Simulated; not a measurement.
# HfScS3: a trial structure relaxed

Where does HfScS3 go from the start given, rhombohedral perovskite type (R-3c, No. 167)?

Method: DFT PBE, scalar-relativistic, plane waves, PAW.

## 1. The structure to begin with

The structure is trigonal, space group R-3c (No. 167). The conventional cell has a = 6.135 Å, b = 6.135 Å, c = 14.993 Å, α = 90.00°, β = 90.00°, γ = 120.00°. Hf (site symmetry 32) has 12 S at 2.91 to 3.22 Å in its first shell of neighbours. Sc (site symmetry -3) is surrounded by 6 S at 2.17 Å. S (site symmetry 2) has 2 Sc at 2.17 Å and 4 Hf at 2.91 to 3.22 Å in its first shell of neighbours.

Structure file:

```cif
data_structure
_symmetry_space_group_name_H-M 'P 1'
_symmetry_Int_Tables_number 1
_cell_length_a 6.1254
_cell_length_b 6.1254
_cell_length_c 6.1254
_cell_angle_alpha 60.098
_cell_angle_beta 60.098
_cell_angle_gamma 60.098
_cell_volume 162.88
loop_
_atom_site_label
_atom_site_type_symbol
_atom_site_fract_x
_atom_site_fract_y
_atom_site_fract_z
_atom_site_occupancy
Hf1 Hf 0.75000 0.75000 0.75000 1
Hf2 Hf 0.25000 0.25000 0.25000 1
Sc1 Sc 0.50000 0.50000 0.50000 1
Sc2 Sc 0.00000 0.00000 0.00000 1
S1 S 0.22500 0.27500 0.75000 1
S2 S 0.27500 0.75000 0.22500 1
S3 S 0.77500 0.72500 0.25000 1
S4 S 0.25000 0.77500 0.72500 1
S5 S 0.72500 0.25000 0.77500 1
S6 S 0.75000 0.22500 0.27500 1
```

This is candidate A: rhombohedral perovskite type (R-3c, No. 167).

## 2. A first look at the start (candidate A)

input.yaml reads:

```yaml
crystal:
  lattice:
    - [3.067274728, 1.7708918898, 4.9976739971]
    - [-3.067274728, 1.7708918898, 4.9976739971]
    - [0.0, -3.5417837798, 4.9976739971]
  atoms:
    - { symbol: Hf, position: [0.75, 0.75, 0.75] }
    - { symbol: Hf, position: [0.25, 0.25, 0.25] }
    - { symbol: Sc, position: [0.5, 0.5, 0.5] }
    - { symbol: Sc, position: [0.0, 0.0, 0.0] }
    - { symbol: S, position: [0.225, 0.275, 0.75] }
    - { symbol: S, position: [0.275, 0.75, 0.225] }
    - { symbol: S, position: [0.775, 0.725, 0.25] }
    - { symbol: S, position: [0.25, 0.775, 0.725] }
    - { symbol: S, position: [0.725, 0.25, 0.775] }
    - { symbol: S, position: [0.75, 0.225, 0.275] }
basis:
  ecutwfc: 420
kpoints:
  mp_grid: { grid: [6, 6, 6] }
hamiltonian:
  xc: pbe
scf:
  occupations: { method: gaussian, width: 0.1 }
  lower_state_search: "off"
output:
  forces: true
  stress: true
  eigenvalues: true
```

On the command line:

```bash
$ dft run input.yaml --threads 1 --pin off --max-ram 2560MiB --backend cpu --events-out ev --progress --plain --runs-dir out
```

What it wrote, shortened:

```text
[...]
SCF converged after 8 iterations
Free energy (F): -41127.473531 eV
[...]
E sigma→0 (E₀):  -41127.460213 eV
Entropy (-TS):   -0.026636 eV (-2.664 meV/atom)
Fermi energy:    14.697363 eV
[...]
--- Forces (eV/Å), atoms counted from 1 ---
  atom   1  Hf     0.00000000    -0.00000000     0.00000000
  atom   2  Hf    -0.00000000     0.00000000    -0.00000000
  atom   3  Sc    -0.00000000     0.00000000    -0.00000000
  atom   4  Sc     0.00000000     0.00000000    -0.00000000
  atom   5  S     -1.62725010    -0.00000000     0.00000000
  atom   6  S      0.81362505     1.40923992     0.00000000
  atom   7  S      1.62725010    -0.00000000    -0.00000000
  atom   8  S     -0.81362505     1.40923992     0.00000000
[...]
--- Stress (GPa, compression-positive) ---
       38.448963       0.000000      -0.000000
        0.000000      38.448963       0.000000
       -0.000000       0.000000      38.078302
  P = ⅓ Tr σ = 38.3254 GPa (383.254 kbar)
--- Band table (eV; the first three rows and the last of 32) ---
[...]
```

Wall time 17 s (1 thread of Arm Neoverse V2, shared host); peak memory 0.6 GiB.

From the probe: pressure 38.3 GPa, largest force 1.63 eV/Å, gap on this mesh none (metal). With stress or forces this large, a rough relaxation on a coarse mesh goes ahead of the careful one.

[end of part 1 of 3]
